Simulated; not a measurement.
# Hf2Te3: one candidate of a structure search, part 2 of 3

Where does this trial cell of Hf2Te3 go when cell and atoms are let free?

DFT PBE, scalar-relativistic, plane waves, PAW. Earlier steps stand in the parts before.

### 3 Coarse relaxation

Input file input.yaml:

```yaml
crystal:
  lattice:
    - [4.65388856, 0.0, 0.0]
    - [-2.32694428, 4.03038572, 0.0]
    - [0.0, 0.0, 8.72977725]
  atoms:
    - { symbol: Hf, position: [0.66666667, 0.33333333, 0.72957712] }
    - { symbol: Hf, position: [0.66666667, 0.33333333, 0.27042288] }
    - { symbol: Te, position: [0.0, 0.0, 0.0] }
    - { symbol: Te, position: [0.66666667, 0.33333333, 0.5] }
    - { symbol: Te, position: [0.66666667, 0.33333333, 0.0] }
basis:
  ecutwfc: 420
kpoints:
  mp_grid: { grid: [6, 6, 2] }
hamiltonian:
  xc: pbe
scf:
  occupations: { method: gaussian, width: 0.1 }
  lower_state_search: "off"
output:
  forces: true
  stress: true
  eigenvalues: true
relax:
  adjacent_minimum: "off"
  f_tol: 0.04
  max_steps: 70
  cell: { stress_tol: 0.4 }
```

On the command line:

```bash
> dft run input.yaml --threads 1 --pin off --max-ram 2560MiB --backend cpu --events-out ev --progress --plain --runs-dir out
```

Output:

```text
Warning: RAYON_NUM_THREADS=1 ignored (pool sized by the plan → 1); use --threads N
Engine: dft, x86_64-unknown-linux-gnu
Pseudopotentials: kind: paw
Pseudopotential: Hf, paw, valence charge 26, recommended cutoff 420 eV (normal), Hf.paw
Pseudopotential: Te, paw, valence charge 16, recommended cutoff 420 eV (normal), Te.paw
Functional definition: PBE
  parameter kappa = 0.804
  parameter beta = 0.06672455060314922
  exchange = pbe_x(kappa = kappa, mu = beta*pi^2/3)
  correlation = pbe_c(beta = beta)
Crystal: 5 atoms, lattice volume = 163.744 Å³
Basis set: ecut = 420 eV, 3251 PW (Γ), exchange–correlation on 64×64×120 points (8 copies of the dense FFT grid, shifted against one another)
Bands: 60, of which v1, the nominal top of the filled ones, is band 50 counted from 1 (49 counted from 0)
Symmetry: 12 space group operations
Space group: P-6m2 (ITA 187), of the structure as read, at distance tolerance 5.5e-5 Å
k-points: 14 of 72 (time reversal used)
Non-local potential: Hf, projectors of the file, l = 0: 3, l = 1: 2, l = 2: 2, l = 3: 3
Non-local potential: Te, projectors of the file, l = 0: 2, l = 1: 2, l = 2: 2, l = 3: 2
PAW form: soft (Blöchl's): semilocal exchange-correlation on the pseudo side does not see the compensation charge
PAW one-centre angular grid: Hf, 590 points (default); XC on 64 Gauss nodes
PAW one-centre angular grid: Te, 590 points (default); XC on 64 Gauss nodes
Initial density: superposition of atomic densities (neutral atoms: chi_scale 0, normalization atom), corrected by the library's trained network
Initial wavefunctions: pseudopotential atomic-orbital guess
Functional: x = pbe(κ = 0.804, μ = 0.2195149727645171), c = pbe(β = 0.06672455060314922)
SCF iter   1: F=—  HF=-52360.923938 eV  |F-HF|=—  |Δ(HF+E_count)|=         —  Δρ=1.16e-2  dr2=3.76e-1  ethr=1.77e-3  ⟨swp⟩=6.8  Hψ=3517  notcnv=0
preconditioner: auto → LDOS  [metal: Δε(μ)=0.034 eV  Ē_g=10.865 eV  σ=0.100 eV  W_gap=0.18  n_scr=36 (ndim 8)  ℏωp=21.3 eV  f_vac=0.137  D(μ)=5.05/eV (n_scr^D=36)  β→1.0]
SCF iter   2: F=—  HF=-52360.840196 eV  |F-HF|=—  |Δ(HF+E_count)|=   8.37e-2  Δρ=5.12e-3  dr2=3.66e-2  ethr=3.76e-4  ⟨swp⟩=2.7  Hψ=1864  notcnv=0  defer=26
SCF iter   3: F=—  HF=-52360.835978 eV  |F-HF|=—  |Δ(HF+E_count)|=   4.22e-3  Δρ=1.86e-3  dr2=8.57e-3  ethr=3.66e-5  ⟨swp⟩=2.0  Hψ=1622  notcnv=0  defer=26
SCF iter   4: F=—  HF=-52360.835730 eV  |F-HF|=—  |Δ(HF+E_count)|=   2.47e-4  Δρ=1.19e-3  dr2=3.83e-3  ethr=8.57e-6  ⟨swp⟩=2.0  Hψ=1504  notcnv=0  defer=26
SCF iter   5: F=—  HF=-52360.834219 eV  |F-HF|=—  |Δ(HF+E_count)|=   1.51e-3  Δρ=3.31e-4  dr2=2.06e-4  ethr=3.83e-6  ⟨swp⟩=2.0  Hψ=1517  notcnv=0  defer=26
SCF iter   6: F=—  HF=-52360.834204 eV  |F-HF|=—  |Δ(HF+E_count)|=   1.51e-5  Δρ=1.45e-4  dr2=4.64e-5  ethr=2.06e-7  ⟨swp⟩=2.0  Hψ=1277  notcnv=0  defer=26
SCF iter   7: F=—  HF=-52360.834154 eV  |F-HF|=—  |Δ(HF+E_count)|=   5.00e-5  Δρ=4.04e-5  dr2=3.79e-6  ethr=4.64e-8  ⟨swp⟩=2.0  Hψ=1286  notcnv=0  defer=26
SCF iter   8: F=—  HF=-52360.834154 eV  |F-HF|=—  |Δ(HF+E_count)|=   3.76e-7  Δρ=7.45e-6  dr2=1.61e-7  ethr=3.79e-9  ⟨swp⟩=2.0  Hψ=1273  notcnv=0  defer=26
SCF iter   9: F=-52360.834154 eV  HF=-52360.834154 eV  |F-HF|=2.59e-9  |Δ(HF+E_count)|=   2.80e-8  Δρ=1.87e-6  dr2=6.89e-9  ethr=1.00e-10  ⟨swp⟩=11.4  Hψ=3790  notcnv=0
SCF 1 converged in 9 iterations: F = -52360.834154 eV  dr2 = 6.89e-9
relax step   1: F+E_penalty+E_count = -52360.83415414 eV  Δ(F+E_penalty+E_count) = +0.000e0 eV  max|allowed force component| = 2.117e1 eV/Å  Δτ_max = 0.0000 Å  P = +52.503 GPa  Ω = 163.744 Å³  (9 SCF iters, dr2 threshold 1.00e-7 eV, accepted)
Crystal: 5 atoms, lattice volume = 172.900 Å³
Basis set: ecut = 420 eV, 3373 PW (Γ), exchange–correlation on 64×64×120 points (8 copies of the dense FFT grid, shifted against one another)
Initial density: handed on by an earlier stage of this run
Initial wavefunctions: those handed on with the density
SCF iter   1: F=—  HF=-52370.278684 eV  |F-HF|=—  |Δ(HF+E_count)|=         —  Δρ=2.07e-2  dr2=3.59e0  ethr=3.10e-3  ⟨swp⟩=7.6  Hψ=3507  notcnv=0
preconditioner: auto → LDOS  [metal: Δε(μ)=0.038 eV  Ē_g=10.790 eV  σ=0.100 eV  W_gap=0.20  n_scr=36 (ndim 8)  ℏωp=20.8 eV  f_vac=0.142  D(μ)=6.23/eV (n_scr^D=36)  β→1.0]
SCF iter   2: F=—  HF=-52369.700485 eV  |F-HF|=—  |Δ(HF+E_count)|=   5.78e-1  Δρ=7.93e-3  dr2=1.98e-1  ethr=3.10e-3  ⟨swp⟩=3.0  Hψ=1326  notcnv=0  defer=26
SCF iter   3: F=—  HF=-52369.710761 eV  |F-HF|=—  |Δ(HF+E_count)|=   1.03e-2  Δρ=5.68e-3  dr2=9.14e-2  ethr=1.98e-4  ⟨swp⟩=2.9  Hψ=1598  notcnv=0  defer=26
SCF iter   4: F=—  HF=-52369.685558 eV  |F-HF|=—  |Δ(HF+E_count)|=   2.52e-2  Δρ=1.68e-3  dr2=3.33e-3  ethr=9.14e-5  ⟨swp⟩=2.9  Hψ=1555  notcnv=0  defer=26
SCF iter   5: F=—  HF=-52369.683913 eV  |F-HF|=—  |Δ(HF+E_count)|=   1.65e-3  Δρ=6.50e-4  dr2=7.92e-4  ethr=3.33e-6  ⟨swp⟩=2.0  Hψ=1549  notcnv=0  defer=26
SCF iter   6: F=—  HF=-52369.683630 eV  |F-HF|=—  |Δ(HF+E_count)|=   2.83e-4  Δρ=2.24e-4  dr2=9.08e-5  ethr=7.92e-7  ⟨swp⟩=2.0  Hψ=1517  notcnv=0  defer=26
SCF iter   7: F=—  HF=-52369.683646 eV  |F-HF|=—  |Δ(HF+E_count)|=   1.62e-5  Δρ=6.71e-5  dr2=9.88e-6  ethr=9.08e-8  ⟨swp⟩=2.0  Hψ=1040  notcnv=0  defer=26
SCF iter   8: F=—  HF=-52369.683646 eV  |F-HF|=—  |Δ(HF+E_count)|=   3.71e-7  Δρ=1.35e-5  dr2=6.69e-7  ethr=9.88e-9  ⟨swp⟩=2.0  Hψ=1340  notcnv=0  defer=26
SCF iter   9: F=-52369.683646 eV  HF=-52369.683646 eV  |F-HF|=1.93e-8  |Δ(HF+E_count)|=   1.65e-8  Δρ=4.54e-6  dr2=5.31e-8  ethr=5.00e-10  ⟨swp⟩=12.8  Hψ=3954  notcnv=0
SCF 2 converged in 9 iterations: F = -52369.683646 eV  dr2 = 5.31e-8
relax step   2: F+E_penalty+E_count = -52369.68364642 eV  Δ(F+E_penalty+E_count) = -8.849e0 eV  max|allowed force component| = 1.513e-1 eV/Å  Δτ_max = 0.1778 Å  P = +31.458 GPa  Ω = 172.900 Å³  energy of the carried Pulay correction = -5.866e-3 eV  (9 SCF iters, dr2 threshold 5.00e-7 eV, accepted)
Crystal: 5 atoms, lattice volume = 186.979 Å³
Basis set: ecut = 420 eV, 3603 PW (Γ), exchange–correlation on 64×64×120 points (8 copies of the dense FFT grid, shifted against one another)
iter 1 solved again at ethr=1.11e-3 eV; its pass at ethr=3.10e-3 eV (dr2=1.11e0 eV) is discarded
SCF iter   1: F=—  HF=-52373.284920 eV  |F-HF|=—  |Δ(HF+E_count)|=         —  Δρ=1.38e-2  dr2=1.13e0  ethr=1.11e-3  ⟨swp⟩=1.0  Hψ=3870  notcnv=0
preconditioner: auto → LDOS  [metal: Δε(μ)=0.036 eV  Ē_g=10.714 eV  σ=0.100 eV  W_gap=0.20  n_scr=36 (ndim 8)  ℏωp=20.0 eV  f_vac=0.157  D(μ)=4.82/eV (n_scr^D=36)  β→1.0]
SCF iter   2: F=—  HF=-52373.066727 eV  |F-HF|=—  |Δ(HF+E_count)|=   2.18e-1  Δρ=5.03e-3  dr2=6.60e-2  ethr=1.11e-3  ⟨swp⟩=3.2  Hψ=1472  notcnv=0
SCF iter   3: F=—  HF=-52373.060680 eV  |F-HF|=—  |Δ(HF+E_count)|=   6.05e-3  Δρ=2.17e-3  dr2=1.23e-2  ethr=6.60e-5  ⟨swp⟩=2.0  Hψ=1548  notcnv=0  defer=12
SCF iter   4: F=—  HF=-52373.056920 eV  |F-HF|=—  |Δ(HF+E_count)|=   3.76e-3  Δρ=9.36e-4  dr2=2.87e-3  ethr=1.23e-5  ⟨swp⟩=2.0  Hψ=1512  notcnv=0  defer=12
SCF iter   5: F=—  HF=-52373.055464 eV  |F-HF|=—  |Δ(HF+E_count)|=   1.46e-3  Δρ=3.05e-4  dr2=1.53e-4  ethr=2.87e-6  ⟨swp⟩=2.0  Hψ=1517  notcnv=0  defer=12
SCF iter   6: F=—  HF=-52373.055585 eV  |F-HF|=—  |Δ(HF+E_count)|=   1.21e-4  Δρ=8.83e-5  dr2=2.45e-5  ethr=1.53e-7  ⟨swp⟩=2.0  Hψ=1515  notcnv=0  defer=12
SCF iter   7: F=—  HF=-52373.055586 eV  |F-HF|=—  |Δ(HF+E_count)|=   1.10e-6  Δρ=2.49e-5  dr2=1.87e-6  ethr=2.45e-8  ⟨swp⟩=2.0  Hψ=1349  notcnv=0  defer=12
SCF iter   8: F=-52373.055586 eV  HF=-52373.055586 eV  |F-HF|=7.79e-9  |Δ(HF+E_count)|=   2.31e-8  Δρ=7.55e-6  dr2=1.02e-7  ethr=5.00e-10  ⟨swp⟩=11.0  Hψ=4310  notcnv=0
SCF 3 converged in 8 iterations: F = -52373.055586 eV  dr2 = 1.02e-7
relax step   3: F+E_penalty+E_count = -52373.05558573 eV  Δ(F+E_penalty+E_count) = -3.372e0 eV  max|allowed force component| = 7.023e-3 eV/Å  Δτ_max = 0.0038 Å  P = +18.869 GPa  Ω = 186.979 Å³  energy of the carried Pulay correction = -1.429e-2 eV  (8 SCF iters, dr2 threshold 5.00e-7 eV, accepted)
[... from here on, the SCF cycles and remarks between the steps are left out ...]
relax step   4: F+E_penalty+E_count = -52374.93375116 eV  Δ(F+E_penalty+E_count) = -1.878e0 eV  max|allowed force component| = 2.728e-2 eV/Å  Δτ_max = 0.0022 Å  P = +10.511 GPa  Ω = 199.877 Å³  energy of the carried Pulay correction = -2.144e-2 eV  (8 SCF iters, dr2 threshold 5.00e-7 eV, accepted)
relax step   5: F+E_penalty+E_count = -52375.95960450 eV  Δ(F+E_penalty+E_count) = -1.026e0 eV  max|allowed force component| = 1.019e-1 eV/Å  Δτ_max = 0.0016 Å  P = +3.641 GPa  Ω = 221.348 Å³  energy of the carried Pulay correction = -3.230e-2 eV  (8 SCF iters, dr2 threshold 5.00e-7 eV, accepted)
relax step   6: F+E_penalty+E_count = -52376.14174434 eV  Δ(F+E_penalty+E_count) = -1.821e-1 eV  max|allowed force component| = 5.452e-3 eV/Å  Δτ_max = 0.0097 Å  P = -0.775 GPa  Ω = 242.427 Å³  energy of the carried Pulay correction = -4.186e-2 eV  (8 SCF iters, dr2 threshold 5.00e-7 eV, accepted)
relax step   7: F+E_penalty+E_count = -52376.15555304 eV  Δ(F+E_penalty+E_count) = -1.381e-2 eV  max|allowed force component| = 6.429e-3 eV/Å  Δτ_max = 0.0013 Å  P = +0.040 GPa  Ω = 238.741 Å³  energy of the carried Pulay correction = -4.026e-2 eV  (7 SCF iters, dr2 threshold 5.00e-7 eV, accepted)
relax step   8: F+E_penalty+E_count = -52376.31991512 eV  Δ(F+E_penalty+E_count) = -1.644e-1 eV  max|allowed force component| = 7.074e-3 eV/Å  Δτ_max = 0.0000 Å  P = +1.181 GPa  Ω = 238.741 Å³  stress off target by 2.39e0 GPa  SCF on the basis re-selected at this cell (its energy is not comparable with the rows above)  (8 SCF iters)
relax step   9: F+E_penalty+E_count = -52376.35093185 eV  Δ(F+E_penalty+E_count) = -3.102e-2 eV  max|allowed force component| = 1.673e-3 eV/Å  Δτ_max = 0.0017 Å  P = +0.404 GPa  Ω = 244.907 Å³  energy of the carried Pulay correction = -7.555e-4 eV  (7 SCF iters, dr2 threshold 5.00e-7 eV, accepted)
relax step  10: F+E_penalty+E_count = -52376.35710170 eV  Δ(F+E_penalty+E_count) = -6.170e-3 eV  max|allowed force component| = 2.596e-3 eV/Å  Δτ_max = 0.0000 Å  P = +0.076 GPa  Ω = 250.220 Å³  energy of the carried Pulay correction = -1.390e-3 eV  (7 SCF iters, dr2 threshold 5.00e-7 eV, accepted)
Basis set: ecut = 420 eV, 4867 PW (Γ), exchange–correlation on 72×72×150 points (8 copies of the dense FFT grid, shifted against one another)
iter 1 solved again at ethr=3.66e-7 eV; its pass at ethr=3.10e-3 eV (dr2=3.66e-4 eV) is discarded
SCF iter   1: F=—  HF=-52376.354069 eV  |F-HF|=—  |Δ(HF+E_count)|=         —  Δρ=1.87e-4  dr2=4.41e-6  ethr=3.66e-7  ⟨swp⟩=4.0  Hψ=5093  notcnv=0
preconditioner: auto → LDOS  [metal: Δε(μ)=0.018 eV  Ē_g=10.485 eV  σ=0.100 eV  W_gap=0.10  n_scr=50 (ndim 8)  ℏωp=17.3 eV  f_vac=0.231  D(μ)=6.74/eV (n_scr^D=36)  β→1.0]
SCF iter   2: F=—  HF=-52376.358426 eV  |F-HF|=—  |Δ(HF+E_count)|=   4.36e-3  Δρ=2.65e-5  dr2=1.75e-6  ethr=4.41e-9  ⟨swp⟩=3.0  Hψ=1685  notcnv=0
SCF iter   3: F=—  HF=-52376.358383 eV  |F-HF|=—  |Δ(HF+E_count)|=   4.37e-5  Δρ=2.12e-5  dr2=6.58e-7  ethr=1.75e-9  ⟨swp⟩=2.1  Hψ=1543  notcnv=0
SCF iter   4: F=—  HF=-52376.358415 eV  |F-HF|=—  |Δ(HF+E_count)|=   3.24e-5  Δρ=9.54e-6  dr2=1.18e-7  ethr=6.58e-10  ⟨swp⟩=2.0  Hψ=1537  notcnv=0
SCF iter   5: F=—  HF=-52376.358425 eV  |F-HF|=—  |Δ(HF+E_count)|=   9.65e-6  Δρ=1.79e-6  dr2=2.00e-8  ethr=1.18e-10  ⟨swp⟩=2.6  Hψ=1025  notcnv=0
SCF iter   6: F=-52376.358425 eV  HF=-52376.358425 eV  |F-HF|=1.25e-9  |Δ(HF+E_count)|=   1.96e-8  Δρ=5.41e-7  dr2=1.43e-9  ethr=3.20e-12  ⟨swp⟩=4.2  Hψ=3386  notcnv=0
SCF 11 converged in 6 iterations: F = -52376.358425 eV  dr2 = 1.43e-9
relax step  11: F+E_penalty+E_count = -52376.35842483 eV  Δ(F+E_penalty+E_count) = -1.323e-3 eV  max|allowed force component| = 2.548e-3 eV/Å  Δτ_max = 0.0000 Å  P = +0.073 GPa  Ω = 250.220 Å³  stress off target by 9.00e-2 GPa  SCF on the basis re-selected at this cell (its energy is not comparable with the rows above)  (6 SCF iters)
basis re-selected at this cell: Δ(F+E_penalty+E_count) = -1.323e-3 eV, ΔP = -0.003 GPa vs the last step (what re-selecting the basis moved, of the pressure what is left beyond the Pulay correction that the steps carried, after the strain that the cell walked since its last selection, with what the two solves' SCF thresholds leave and, on support functions, any second-order correction that the steps lacked; it is no measure of the basis error at this ecutwfc). The dense FFT grid was sized anew with the basis: this SCF ran on 36×36×75 points, the steps before it on 36×36×72, so part of this shift can come from that change (see relax.cell in the input reference). This SCF's stress stands 9.00e-2 GPa from its target on what of the cell is left free (relax.cell.stress_tol is 4.00e-1 GPa) and its largest allowed force component is 2.55e-3 eV/Å (relax.f_tol is 4.00e-2 eV/Å): within both
SCF converged after 6 iterations
Free energy (F): -52376.358425 eV
Harris-Foulkes:  -52376.358425 eV  (|F-HF|=1.25e-9)
Internal energy: -52376.324726 eV  (E = F + TS)
E sigma→0 (E₀):  -52376.341575 eV
Entropy (-TS):   -0.033699 eV (-6.740 meV/atom)
Fermi energy:    5.750549 eV
--- Per-component energies (eV) ---
  E_band       = -1691.198217
  E_kinetic    = 1377.158303
  E_local      = -22181.301839  (includes V_loc(G=0)·N_el)
  E_nonlocal   = -3419.859112
  E_hartree    = 10827.798723
  E_xc         = -964.060066
  E_vxc        = -832.397215  (∫ρ·V_xc dr)
  E_paw        = -27839.984504  (= ΣΔE_a)
  E_vpaw       = 1709.600673  (= ΣTr[D̂ρ^β])
  E_aug_tail   = -0.000613  (compensation charges beyond the density's cutoff)
  E_ewald      = -10176.075617
  E_smearing   = -0.033699  (= −TS)
  E_closure    = -0.000000  (closes the sum)
  Σ components = -52376.358425   (vs F -52376.358425, Δ=0.00e0)
--- Forces (eV/Å), atoms counted from 1 ---
  atom   1  Hf     0.00000000    -0.00000000     0.00254757
  atom   2  Hf     0.00000000    -0.00000000    -0.00254757
  atom   3  Te     0.00000000    -0.00000000    -0.00000000
  atom   4  Te     0.00000000     0.00000000     0.00000000
  atom   5  Te     0.00000000     0.00000000     0.00000000
  max |Σ_I F_I| component: 6.92e-17 eV/Å
--- Stress (GPa, compression-positive) ---
        0.064181       0.000000      -0.000000
       -0.000000       0.064181      -0.000000
       -0.000000      -0.000000       0.089958
  P = ⅓ Tr σ = 0.0728 GPa (0.728 kbar)
--- Band table (eV; the first three rows and the last of 14) ---
  k-point 0: bands = ["-58.1568", "-58.1566", "-31.9121", "-31.9121", "-31.8211", "-31.8086", "-31.8086", "-31.4370", "-31.4370", "-31.3524", "-31.3524", "-31.3284", "-30.9054", "-30.8533", "-30.8533", "-30.8492", "-30.8492", "-26.8320", "-26.8320", "-26.8305", "-26.8305", "-26.5707", "-26.5412", "-8.2858", "-8.2858", "-8.2853", "-8.2853", "-8.1246", "-8.1246", "-8.1246", "-8.1246", "-8.0102", "-8.0102", "-8.0099", "-8.0087", "-8.0087", "-7.9772", "-7.5638", "-5.2413", "-3.4871", "-0.0104", "1.2790", "1.2790", "2.4948", "3.9098", "3.9394", "3.9394", "4.1001", "5.0685", "5.0685", "5.9726", "5.9726", "6.0059", "6.2037", "6.2037", "6.5052", "6.5052", "7.5407", "8.0650", "8.0650"]
  k-point 1: bands = ["-58.1567", "-58.1567", "-31.9121", "-31.9121", "-31.8211", "-31.8086", "-31.8086", "-31.4370", "-31.4370", "-31.3524", "-31.3524", "-31.3284", "-30.9056", "-30.8533", "-30.8533", "-30.8492", "-30.8492", "-26.8314", "-26.8314", "-26.8311", "-26.8311", "-26.5594", "-26.5525", "-8.2858", "-8.2858", "-8.2853", "-8.2853", "-8.1246", "-8.1246", "-8.1246", "-8.1246", "-8.0095", "-8.0095", "-8.0094", "-8.0094", "-8.0067", "-7.9832", "-7.5523", "-5.2660", "-3.5215", "0.5612", "1.2837", "1.2837", "1.6153", "3.8379", "3.9033", "3.9033", "4.4666", "4.9501", "4.9501", "5.6149", "6.1676", "6.1676", "6.4424", "6.4424", "6.9162", "6.9162", "7.0007", "7.0007", "9.1454"]
  k-point 2: bands = ["-58.1568", "-58.1566", "-31.9127", "-31.9125", "-31.8213", "-31.8087", "-31.8086", "-31.4365", "-31.4363", "-31.3525", "-31.3524", "-31.3283", "-30.9054", "-30.8533", "-30.8533", "-30.8492", "-30.8492", "-26.8323", "-26.8321", "-26.8307", "-26.8305", "-26.5707", "-26.5411", "-8.2858", "-8.2857", "-8.2854", "-8.2854", "-8.1246", "-8.1246", "-8.1246", "-8.1246", "-8.0104", "-8.0102", "-8.0087", "-8.0087", "-8.0040", "-7.9772", "-7.4284", "-5.2258", "-3.9267", "0.0734", "1.1061", "1.6720", "2.5508", "3.6820", "3.8851", "3.9006", "4.3093", "5.1620", "5.4677", "5.4752", "5.9458", "6.0785", "6.3098", "6.4320", "6.5021", "6.6207", "7.6136", "7.9809", "8.0932"]
  k-point 13: bands = ["-58.1567", "-58.1567", "-31.9161", "-31.9125", "-31.8217", "-31.8088", "-31.8083", "-31.4360", "-31.4325", "-31.3528", "-31.3522", "-31.3281", "-30.9055", "-30.8533", "-30.8533", "-30.8492", "-30.8492", "-26.8322", "-26.8322", "-26.8319", "-26.8318", "-26.5592", "-26.5523", "-8.2857", "-8.2857", "-8.2855", "-8.2855", "-8.1246", "-8.1246", "-8.1245", "-8.1245", "-8.0097", "-8.0096", "-8.0096", "-8.0096", "-7.9894", "-7.9831", "-6.4897", "-5.6469", "-5.1810", "0.2310", "1.2032", "1.8054", "3.1605", "3.3486", "3.3725", "3.8678", "4.5417", "5.8248", "5.8480", "6.0198", "6.1649", "6.1867", "6.3153", "6.6076", "6.6346", "6.6942", "7.4281", "8.4466", "8.4670"]
--- Relaxed structure (9 steps of the walk, 9 accepted, 2 SCFs on fresh bases) ---
  F+E_penalty+E_count = -52376.35842483 eV   max|allowed force component| = 2.548e-3 eV/Å   (the final SCF, on the basis selected at the relaxed cell)
  cell:  # Å, volume = 250.2196 Å³
    - [5.158806391750133, 2.802857009654489e-17, -3.032233730704364e-17]
    - [-2.5794031958750665, 4.467657388461152, 1.5161168653521817e-17]
    - [-5.687872559807074e-17, -3.482940530544857e-33, 10.856559050807439]
  atoms:
    - { symbol: Hf, position: [0.6666666666666666, 0.3333333333333333, 0.7479258335134117] }
    - { symbol: Hf, position: [0.6666666666666666, 0.3333333333333333, 0.25207416648658826] }
    - { symbol: Te, position: [1.4802973606523383e-17, -1.480297360652338e-17, 9.935668610426633e-21] }
    - { symbol: Te, position: [0.6666666666666666, 0.3333333333333333, 0.5] }
    - { symbol: Te, position: [0.6666666666666666, 0.3333333333333333, 9.935668610426382e-21] }
```

Run time: 2.6 min. Hardware: 1 thread of Intel Xeon Platinum 8259CL at 2.50GHz (Skylake/Cascade Lake), shared host; peak memory 0.6 GiB.

Relaxation path:

| step | energy from step 1 (eV/cell) | largest force component (eV/Å) | pressure (GPa) | volume (Å³) |
| --- | --- | --- | --- | --- |
| 1 | 0.0000 | 21.1722 | 52.50 | 163.74 |
| 2 | -8.8495 | 0.1513 | 31.46 | 172.90 |
| 3 | -12.2214 | 0.0070 | 18.87 | 186.98 |
| 4 | -14.0996 | 0.0273 | 10.51 | 199.88 |
| 5 | -15.1255 | 0.1019 | 3.64 | 221.35 |
| 6 | -15.3076 | 0.0055 | -0.77 | 242.43 |
| 7 | -15.3214 | 0.0064 | 0.04 | 238.74 |
| 8 | -15.4858 | 0.0071 | 1.18 | 238.74 |
| 9 | -15.5168 | 0.0017 | 0.40 | 244.91 |
| 10 | -15.5229 | 0.0026 | 0.08 | 250.22 |
| 11 | -15.5243 | 0.0025 | 0.07 | 250.22 |

Step 1 is the start. Steps 8, 11 each repeat the geometry before them on a plane-wave basis chosen anew, so the energy can jump there without any move.

|  | before | after | change |
| --- | --- | --- | --- |
| a (Å) | 4.654 | 5.159 | +10.8 % |
| b (Å) | 4.654 | 5.159 | +10.8 % |
| c (Å) | 8.730 | 10.857 | +24.4 % |
| volume (Å³/atom) | 32.75 | 50.04 | +52.8 % |
| shortest distance (Å) | 2.004 | 2.692 | +34.3 % |
| space group (0.01 Å) | P-6m2 | P-6m2 | same |

The run keeps the 12 symmetry operations of the start, so it could not have lowered the symmetry.

(Continued in part 3 of 3.)
